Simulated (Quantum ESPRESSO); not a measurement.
# FeSi2 (Linzhiite) (P4/mmm) in Quantum ESPRESSO: notebook

One crystal, FeSi2 (Linzhiite), is run at these levels: LDA; tasks: single point, equation of state.

Everything below comes from runs of Quantum ESPRESSO 7.5. Logs are shortened: lines on timing, memory, paths and dates and some standing lists are left out, and cuts for length are marked.

## Step 1: The crystal as given

It takes space group P4/mmm (No. 123, tetragonal). Conventional cell: a = 2.684 Å, b = 2.684 Å, c = 5.128 Å, α = 90.00°, β = 90.00°, γ = 90.00°. Around Fe (site symmetry 4/mmm) lie 8 Si at 2.35 Å and 4 Fe at 2.68 Å. Around Si (site symmetry 4mm) lie 4 Fe at 2.35 Å and 5 Si at 2.36 to 2.68 Å.

## Step 2: Single point, LDA, collinear spin, ferromagnetic start, 11.57 Å³/atom

The input, pw.in:

```
&CONTROL
  calculation = 'scf'
  prefix = 'pwscf'
  outdir = './tmp'
  pseudo_dir = './pseudo'
  tstress = .true.
  disk_io = 'nowf'
/
&SYSTEM
  ibrav = 0
  nat = 3
  ntyp = 2
  ecutwfc = 56
  ecutrho = 448
  nbnd = 22
  occupations = 'smearing'
  smearing = 'fd'
  degauss = 0.00367493
  nspin = 2
  starting_magnetization(1) = 0.1875
  starting_magnetization(2) = 0
/
&ELECTRONS
  conv_thr = 6d-10
  electron_maxstep = 120
  mixing_beta = 0.3
/
ATOMIC_SPECIES
Fe    55.8450 fe_lda_v1.5.uspp.F.UPF
Si    28.0850 si_lda_v1.uspp.F.UPF
CELL_PARAMETERS angstrom
   2.6292091158    0.0000000000    0.0000000000
   0.0000000000    2.6292091158    0.0000000000
   0.0000000000    0.0000000000    5.0233175655
ATOMIC_POSITIONS crystal
Fe     0.0000000000    0.0000000000    0.0000000000
Si     0.5000000000    0.5000000000    0.7300000000
Si     0.5000000000    0.5000000000    0.2700000000
K_POINTS automatic
10 10 5 0 0 0
```

Potentials or basis: GBRV 1.5 LDA.

Started as:

```console
OMP_NUM_THREADS=1 mpirun -n 2 pw.x -nk 2 -in pw.in > pw.out
```

pw.out:

```text
This program is part of the open-source Quantum ESPRESSO suite
     for quantum simulation of materials; please cite
[... 13 lines left out ...]
     --------------------
     sticks:   dense  smooth     PW     G-vecs:    dense   smooth      PW
     Sum         877     437    137                37531    13305    2369

     Using Slab Decomposition

     bravais-lattice index     =            0
     lattice parameter (alat)  =       4.9685  a.u.
     unit-cell volume          =     234.3352 (a.u.)^3
     number of atoms/cell      =            3
     number of atomic types    =            2
     number of electrons       =        24.00
     number of Kohn-Sham states=           22
     kinetic-energy cutoff     =      56.0000  Ry
     charge density cutoff     =     448.0000  Ry
     scf convergence threshold =      6.0E-10
     mixing beta               =       0.3000
     number of iterations used =            8  plain     mixing
     Exchange-correlation= SLA  PZ   NOGX NOGC
                           (   1   1   0   0   0   0   0)

     celldm(1)=   4.968485  celldm(2)=   0.000000  celldm(3)=   0.000000
     celldm(4)=   0.000000  celldm(5)=   0.000000  celldm(6)=   0.000000

     crystal axes: (cart. coord. in units of alat)
               a(1) = (   1.000000   0.000000   0.000000 )
               a(2) = (   0.000000   1.000000   0.000000 )
               a(3) = (   0.000000   0.000000   1.910581 )

     reciprocal axes: (cart. coord. in units 2 pi/alat)
               b(1) = (  1.000000  0.000000  0.000000 )
               b(2) = (  0.000000  1.000000  0.000000 )
               b(3) = (  0.000000  0.000000  0.523401 )

     PseudoPot. # 1 for Fe read from file:
     fe_lda_v1.5.uspp.F.UPF
     Pseudo is Ultrasoft + core correction, Zval = 16.0
     Generated by new atomic code, or converted to UPF format
     Using radial grid of  861 points,  6 beta functions with:
                l(1) =   0
                l(2) =   0
                l(3) =   1
                l(4) =   1
                l(5) =   2
                l(6) =   2
     Q(r) pseudized with  8 coefficients,  rinner =    1.000   1.000   1.000
                                                       1.000   1.000

     PseudoPot. # 2 for Si read from file:
     si_lda_v1.uspp.F.UPF
     Pseudo is Ultrasoft + core correction, Zval =  4.0
     Generated by new atomic code, or converted to UPF format
     Using radial grid of  899 points,  6 beta functions with:
                l(1) =   0
                l(2) =   0
                l(3) =   1
                l(4) =   1
                l(5) =   2
                l(6) =   2
     Q(r) pseudized with  8 coefficients,  rinner =    0.900   0.900   0.900
                                                       0.900   0.900

     atomic species   valence    mass     pseudopotential
     Fe               16.00    55.84500     Fe( 1.00)
     Si                4.00    28.08500     Si( 1.00)

     Starting magnetic structure
     atomic species   magnetization
     Fe              0.188
     Si              0.000

     16 Sym. Ops., with inversion, found

   Cartesian axes

     site n.     atom                  positions (alat units)
         1        Fe     tau(   1) = (   0.0000000   0.0000000   0.0000000  )
         2        Si     tau(   2) = (   0.5000000   0.5000000   1.3947243  )
         3        Si     tau(   3) = (   0.5000000   0.5000000   0.5158569  )

     number of k points=    63  Fermi-Dirac smearing, width (Ry)=  0.0037
                       cart. coord. in units 2pi/alat
        k(    1) = (   0.0000000   0.0000000   0.0000000), wk =   0.0020000
        k(    2) = (   0.0000000   0.0000000   0.1046802), wk =   0.0040000
        k(    3) = (   0.0000000   0.0000000   0.2093604), wk =   0.0040000
        k(    4) = (   0.0000000   0.1000000   0.0000000), wk =   0.0080000
        k(    5) = (   0.0000000   0.1000000   0.1046802), wk =   0.0160000
        k(    6) = (   0.0000000   0.1000000   0.2093604), wk =   0.0160000
[... 55 lines left out ...]
        k(   62) = (  -0.5000000  -0.5000000   0.1046802), wk =   0.0040000
        k(   63) = (  -0.5000000  -0.5000000   0.2093604), wk =   0.0040000

     Dense  grid:    37531 G-vectors     FFT dimensions: (  36,  36,  64)

     Smooth grid:    13305 G-vectors     FFT dimensions: (  24,  24,  45)

     Check: negative core charge=   -0.000013
     Generating pointlists ...
     new r_m :   0.3611 (alat units)  1.7939 (a.u.) for type    1
     new r_m :   0.3611 (alat units)  1.7939 (a.u.) for type    2

     Initial potential from superposition of free atoms

     starting charge      22.9988, renormalised to      24.0000
     Starting wfcs are   21 randomized atomic wfcs +    1 random wfcs

     Self-consistent Calculation

     iteration #  1     ecut=    56.00 Ry     beta= 0.30
     Davidson diagonalization with overlap
     ethr =  1.00E-02,  avg # of iterations =  5.5

     total energy              =    -269.53953699 Ry
     estimated scf accuracy    <       0.70294331 Ry

     total magnetization       =     1.04 Bohr mag/cell
     absolute magnetization    =     1.48 Bohr mag/cell

     iteration #  2     ecut=    56.00 Ry     beta= 0.30
     Davidson diagonalization with overlap
     ethr =  2.93E-03,  avg # of iterations =  2.1

     total energy              =    -269.56419691 Ry
     estimated scf accuracy    <       0.59819305 Ry

     total magnetization       =     0.82 Bohr mag/cell
     absolute magnetization    =     1.14 Bohr mag/cell

     iteration #  3     ecut=    56.00 Ry     beta= 0.30
     Davidson diagonalization with overlap
     ethr =  2.49E-03,  avg # of iterations =  1.0

     total energy              =    -269.64435514 Ry
     estimated scf accuracy    <       0.20492456 Ry

     total magnetization       =     0.69 Bohr mag/cell
     absolute magnetization    =     1.17 Bohr mag/cell

     iteration #  4     ecut=    56.00 Ry     beta= 0.30
     Davidson diagonalization with overlap
     ethr =  8.54E-04,  avg # of iterations =  1.2

     total energy              =    -269.67461828 Ry
     estimated scf accuracy    <       0.03642236 Ry

     total magnetization       =     0.52 Bohr mag/cell
     absolute magnetization    =     0.94 Bohr mag/cell

     iteration #  5     ecut=    56.00 Ry     beta= 0.30
     Davidson diagonalization with overlap
     ethr =  1.52E-04,  avg # of iterations =  1.8

     total energy              =    -269.68546717 Ry
     estimated scf accuracy    <       0.00965970 Ry

     total magnetization       =     0.18 Bohr mag/cell
     absolute magnetization    =     0.44 Bohr mag/cell

     iteration #  6     ecut=    56.00 Ry     beta= 0.30
     Davidson diagonalization with overlap
     ethr =  4.02E-05,  avg # of iterations =  2.0

     total energy              =    -269.68737021 Ry
     estimated scf accuracy    <       0.00598096 Ry

     total magnetization       =     0.13 Bohr mag/cell
     absolute magnetization    =     0.25 Bohr mag/cell

     iteration #  7     ecut=    56.00 Ry     beta= 0.30
     Davidson diagonalization with overlap
     ethr =  2.49E-05,  avg # of iterations =  1.3

     total energy              =    -269.68805868 Ry
     estimated scf accuracy    <       0.00024323 Ry

     total magnetization       =     0.10 Bohr mag/cell
     absolute magnetization    =     0.17 Bohr mag/cell

     iteration #  8     ecut=    56.00 Ry     beta= 0.30
     Davidson diagonalization with overlap
     ethr =  1.01E-06,  avg # of iterations =  3.3

     total energy              =    -269.68843445 Ry
     estimated scf accuracy    <       0.00014884 Ry

     total magnetization       =     0.03 Bohr mag/cell
     absolute magnetization    =     0.05 Bohr mag/cell

     iteration #  9     ecut=    56.00 Ry     beta= 0.30
     Davidson diagonalization with overlap
     ethr =  6.20E-07,  avg # of iterations =  1.1

     total energy              =    -269.68844762 Ry
     estimated scf accuracy    <       0.00005554 Ry

     total magnetization       =     0.03 Bohr mag/cell
     absolute magnetization    =     0.03 Bohr mag/cell

     iteration # 10     ecut=    56.00 Ry     beta= 0.30
     Davidson diagonalization with overlap
     ethr =  2.31E-07,  avg # of iterations =  1.1

     total energy              =    -269.68846092 Ry
     estimated scf accuracy    <       0.00000775 Ry

     total magnetization       =     0.01 Bohr mag/cell
     absolute magnetization    =     0.02 Bohr mag/cell

     iteration # 11     ecut=    56.00 Ry     beta= 0.30
     Davidson diagonalization with overlap
     ethr =  3.23E-08,  avg # of iterations =  2.3

     total energy              =    -269.68846481 Ry
     estimated scf accuracy    <       0.00000055 Ry

     total magnetization       =     0.01 Bohr mag/cell
     absolute magnetization    =     0.01 Bohr mag/cell

     iteration # 12     ecut=    56.00 Ry     beta= 0.30
     Davidson diagonalization with overlap
     ethr =  2.30E-09,  avg # of iterations =  3.7

     total energy              =    -269.68846422 Ry
     estimated scf accuracy    <       0.00000018 Ry

     total magnetization       =     0.00 Bohr mag/cell
     absolute magnetization    =     0.00 Bohr mag/cell

     iteration # 13     ecut=    56.00 Ry     beta= 0.30
     Davidson diagonalization with overlap
     ethr =  7.54E-10,  avg # of iterations =  2.6

     total energy              =    -269.68846554 Ry
     estimated scf accuracy    <       0.00000005 Ry

     total magnetization       =    -0.00 Bohr mag/cell
     absolute magnetization    =     0.00 Bohr mag/cell

     iteration # 14     ecut=    56.00 Ry     beta= 0.30
     Davidson diagonalization with overlap
     ethr =  1.93E-10,  avg # of iterations =  2.1

     total energy              =    -269.68846566 Ry
     estimated scf accuracy    <          4.1E-09 Ry

     total magnetization       =    -0.00 Bohr mag/cell
     absolute magnetization    =     0.00 Bohr mag/cell

     iteration # 15     ecut=    56.00 Ry     beta= 0.30
     Davidson diagonalization with overlap
     ethr =  1.72E-11,  avg # of iterations =  2.9

     Magnetic moment per site  (integrated on atomic sphere of radius R)
     atom   1 (R=0.361)  charge= 14.4008  magn= -0.0001
     atom   2 (R=0.361)  charge=  1.8148  magn=  0.0000
     atom   3 (R=0.361)  charge=  1.8148  magn=  0.0000

     End of self-consistent calculation

     Number of k-points >= 100: set verbosity='high' to print the bands.

     the Fermi energy is    15.0148 ev

!    total energy              =    -269.68846568 Ry
     estimated scf accuracy    <          2.7E-10 Ry
     smearing contrib. (-TS)   =      -0.00069578 Ry
     internal energy E=F+TS    =    -269.68776991 Ry

     The total energy is F=E-TS. E is the sum of the following terms:
     one-electron contribution =    -207.11256805 Ry
     hartree contribution      =     117.08865906 Ry
     xc contribution           =     -37.99882685 Ry
     ewald contribution        =    -141.66503406 Ry

     total magnetization       =    -0.00 Bohr mag/cell
     absolute magnetization    =     0.00 Bohr mag/cell

     convergence has been achieved in  15 iterations

     Computing stress (Cartesian axis) and pressure

          total   stress  (Ry/bohr**3)                   (kbar)     P=       75.56
   0.00053106   0.00000000   0.00000000           78.12        0.00        0.00
   0.00000000   0.00053106   0.00000000            0.00       78.12        0.00
   0.00000000   0.00000000   0.00047872            0.00        0.00       70.42

=------------------------------------------------------------------------------=
   JOB DONE.
=------------------------------------------------------------------------------=
```

It took 20 s on 2 MPI ranks of AMD EPYC 9R45 (Zen 5), shared host; peak memory 0.32 GiB.

Results:

```
Free energy                                           : -3669.2985 eV
Pressure                                              : 7.6 GPa
Band gap on the k mesh                                : none (metal or under the smearing width)
Net moment                                            : 0.00 μB per cell
Absolute moment                                       : 0.00 μB per cell
Valence electrons inside the program's atomic spheres : Fe 14.40; Si 1.81
```

Caveat: the starting moments collapsed, and a magnetic state may lie lower.

[end of part 1 of 2]
